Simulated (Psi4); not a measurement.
# CH5BO2 (SMILES COBO): B2PLYP/cc-pVDZ (density fitting for correlation)

Aim: the energy change on altering one bond length of CH5BO2 at B2PLYP/cc-pVDZ (density fitting for correlation), from 2 runs. 

The calculation is run with Psi4 1.11.

1 further run of the same task is left out (it didn't finish). Runs told in other sessions of the task aren't counted.

### Step 1. The molecule

The species is CH5BO2 (9 atoms), meant as a singlet with charge 0. As SMILES, `COBO`. Geometry: relaxed at PBE0-D4/def2-TZVP. This is one conformer, not always the lowest.

Bond lengths: C1–O2 1.410 Å, O2–B3 1.356 Å, B3–O4 1.356 Å, C1–H5 1.094 Å, C1–H6 1.092 Å, C1–H7 1.092 Å, B3–H8 1.199 Å, O4–H9 0.962 Å. Some angles: C1–O2–B3 121.7°, O2–B3–O4 119.6°, O2–C1–H5 111.5°, O2–C1–H6 109.2°, O2–C1–H7 109.3°, O2–B3–H8 121.8°, O4–B3–H8 118.6°, B3–O4–H9 112.1°, H5–C1–H6 109.1°, H5–C1–H7 109.0°.

### Step 2. The energy at B2PLYP/cc-pVDZ (density fitting for correlation)

File calc.dat:

```
memory 2200 mb

molecule geom {
  0 1
  C      0.281800     0.801900    -1.057400
  O     -0.113500     0.454800     0.251000
  B     -0.134900    -0.834100     0.671600
  O     -0.524600    -1.118500     1.938500
  H      0.568100    -0.079800    -1.637600
  H      1.131400     1.486400    -1.006200
  H     -0.544800     1.307500    -1.561700
  H      0.183900    -1.738400    -0.047600
  H     -0.758900    -0.326300     2.432200
  units angstrom
  symmetry c1
  no_reorient
  no_com
}

set {
  basis cc-pVDZ
  puream true
  e_convergence 1e-09
  d_convergence 1e-08
  scf_type pk
  dft_radial_points 99
  dft_spherical_points 590
  num_frozen_docc 4
}

energy('b2plyp')
print_variables()
```

Started as:

```bash
$ psi4 -n 1 calc.dat calc.out
```

calc.out:

```text
[...]
  Running in c1 symmetry.
[...]
  Nuclear repulsion =  115.438950461155656
[...]
  Multiplicity = 1
[...]
  Nalpha       = 16
  Nbeta        = 16
[...]
    Number of basis functions: 81
[...]
   @RKS iter   1:  -215.94217241697811   -6.84356e-01   7.73891e-03 ADIIS/DIIS
[...]
   @RKS iter  11:  -216.10460072246224   -2.38742e-12   3.35817e-09 DIIS
[...]
    Orbital Energies [Eh]
    ---------------------
    Doubly Occupied:
       1A    -19.742772     2A    -19.738532     3A    -10.678577
       4A     -7.145219     5A     -1.188543     6A     -1.150674
       7A     -0.802377     8A     -0.639661     9A     -0.594161
      10A     -0.546309    11A     -0.534115    12A     -0.449892
      13A     -0.435452    14A     -0.434103    15A     -0.384828
      16A     -0.362879
[...]
  @RKS Final Energy:  -216.10460072246224
   => Energetics <=
    Nuclear Repulsion Energy =            115.4389504611556561
    One-Electron Energy =                -523.5709388652212510
    Two-Electron Energy =                 205.7365375486687924
    DFT Exchange-Correlation Energy =     -13.7091498670654062
    Empirical Dispersion Energy =           0.0000000000000000
    VV10 Nonlocal Energy =                  0.0000000000000000
    Total Energy =                       -216.1046007224622372
[...]
 Multipole Moments:
 ------------------------------------------------------------------------------------
     Multipole            Electronic (a.u.)      Nuclear  (a.u.)        Total (a.u.)
 ------------------------------------------------------------------------------------
 L = 1.  Multiply by 2.5417464519 to convert [e a0] to [Debye]
 Dipole X            :          6.6956748           -6.6306710            0.0650038
 Dipole Y            :          8.1942639           -7.5953762            0.5988877
 Dipole Z            :        -24.3849238           24.0159624           -0.3689614
 Magnitude           :                                                    0.7064167
[...]
```

It took 19 s on 1 thread of Intel Xeon Platinum 8259CL at 2.50GHz (Skylake/Cascade Lake), shared host; peak memory 1.4 GiB.

### Step 3. The distorted shape at the same level

File calc.in:

```
memory 2200 mb

molecule m {
  0 1
  C      0.405793     0.726058    -0.981753
  O      0.010493     0.378958     0.326647
  B     -0.010907    -0.909942     0.747247
  O     -0.400607    -1.194342     2.014147
  H      0.692093    -0.155642    -1.561953
  H      1.255393     1.410558    -0.930553
  H     -0.544800     1.307500    -1.561700
  H      0.307893    -1.814242     0.028047
  H     -0.634907    -0.402142     2.507847
  units angstrom
  symmetry c1
  no_reorient
  no_com
}

set {
  basis                cc-pVDZ
  puream               true
  e_convergence        1e-09
  d_convergence        1e-08
  scf_type             pk
  dft_radial_points    99
  dft_spherical_points 590
  num_frozen_docc      4
}

e = energy('b2plyp')
```

Started as:

```bash
$ psi4 -i calc.in -o calc.out -n 1
```

calc.out:

```text
[...]
  Running in c1 symmetry.
[...]
  Nuclear repulsion =  114.831905604449460
[...]
  Multiplicity = 1
[...]
  Nalpha       = 16
  Nbeta        = 16
[...]
    Number of basis functions: 81
[...]
   @RKS iter   1:  -215.92962997160441   -7.36266e-01   7.72081e-03 ADIIS/DIIS
[...]
   @RKS iter  11:  -216.09246822835189   -3.24007e-12   3.36261e-09 DIIS
[...]
    Orbital Energies [Eh]
    ---------------------
    Doubly Occupied:
       1A    -19.746226     2A    -19.740187     3A    -10.694846
       4A     -7.147393     5A     -1.190952     6A     -1.152477
       7A     -0.792306     8A     -0.641111     9A     -0.596111
      10A     -0.546168    11A     -0.519998    12A     -0.449237
      13A     -0.436151    14A     -0.431294    15A     -0.386240
      16A     -0.359134
[...]
  @RKS Final Energy:  -216.09246822835189
   => Energetics <=
    Nuclear Repulsion Energy =            114.8319056044494602
    One-Electron Energy =                -522.3471039651191177
    Two-Electron Energy =                 205.1060539912562604
    DFT Exchange-Correlation Energy =     -13.6833238589384738
    Empirical Dispersion Energy =           0.0000000000000000
    VV10 Nonlocal Energy =                  0.0000000000000000
    Total Energy =                       -216.0924682283518905
[...]
 Multipole Moments:
 ------------------------------------------------------------------------------------
     Multipole            Electronic (a.u.)      Nuclear  (a.u.)        Total (a.u.)
 ------------------------------------------------------------------------------------
 L = 1.  Multiply by 2.5417464519 to convert [e a0] to [Debye]
 Dipole X            :         -0.5291557            0.6330261            0.1038704
 Dipole Y            :         12.5960155          -12.0383151            0.5577004
 Dipole Z            :        -28.7688648           28.4474779           -0.3213870
 Magnitude           :                                                    0.6520033
[...]
```

Wall time 18 s (1 thread of Intel Xeon Platinum 8259CL at 2.50GHz (Skylake/Cascade Lake), shared host); peak memory 1.4 GiB.

### Step 4. Results

Level: B2PLYP/cc-pVDZ (density fitting for correlation), 4 core orbitals frozen.

| quantity | value |
| --- | --- |
| first shape: total energy | -216.30121 Eh |
| first shape: HOMO energy (SCF part's orbitals) | -9.87 eV |
| first shape: LUMO energy (SCF part's orbitals) | 2.80 eV |
| first shape: HOMO–LUMO gap (SCF part's orbitals) | 12.68 eV |
| distorted shape: total energy | -216.29022 Eh |
| distorted shape: HOMO energy (SCF part's orbitals) | -9.77 eV |
| distorted shape: LUMO energy (SCF part's orbitals) | 2.73 eV |
| distorted shape: HOMO–LUMO gap (SCF part's orbitals) | 12.50 eV |
| energy change with the C1–H7 bond stretched from 1.092 to 1.256 Å | 0.299 eV |

**Reading.** With the C1–H7 bond stretched from 1.092 to 1.256 Å the energy rises by 0.30 eV (28.9 kJ/mol). The first shape isn't relaxed at this level, so the change isn't measured from a minimum.
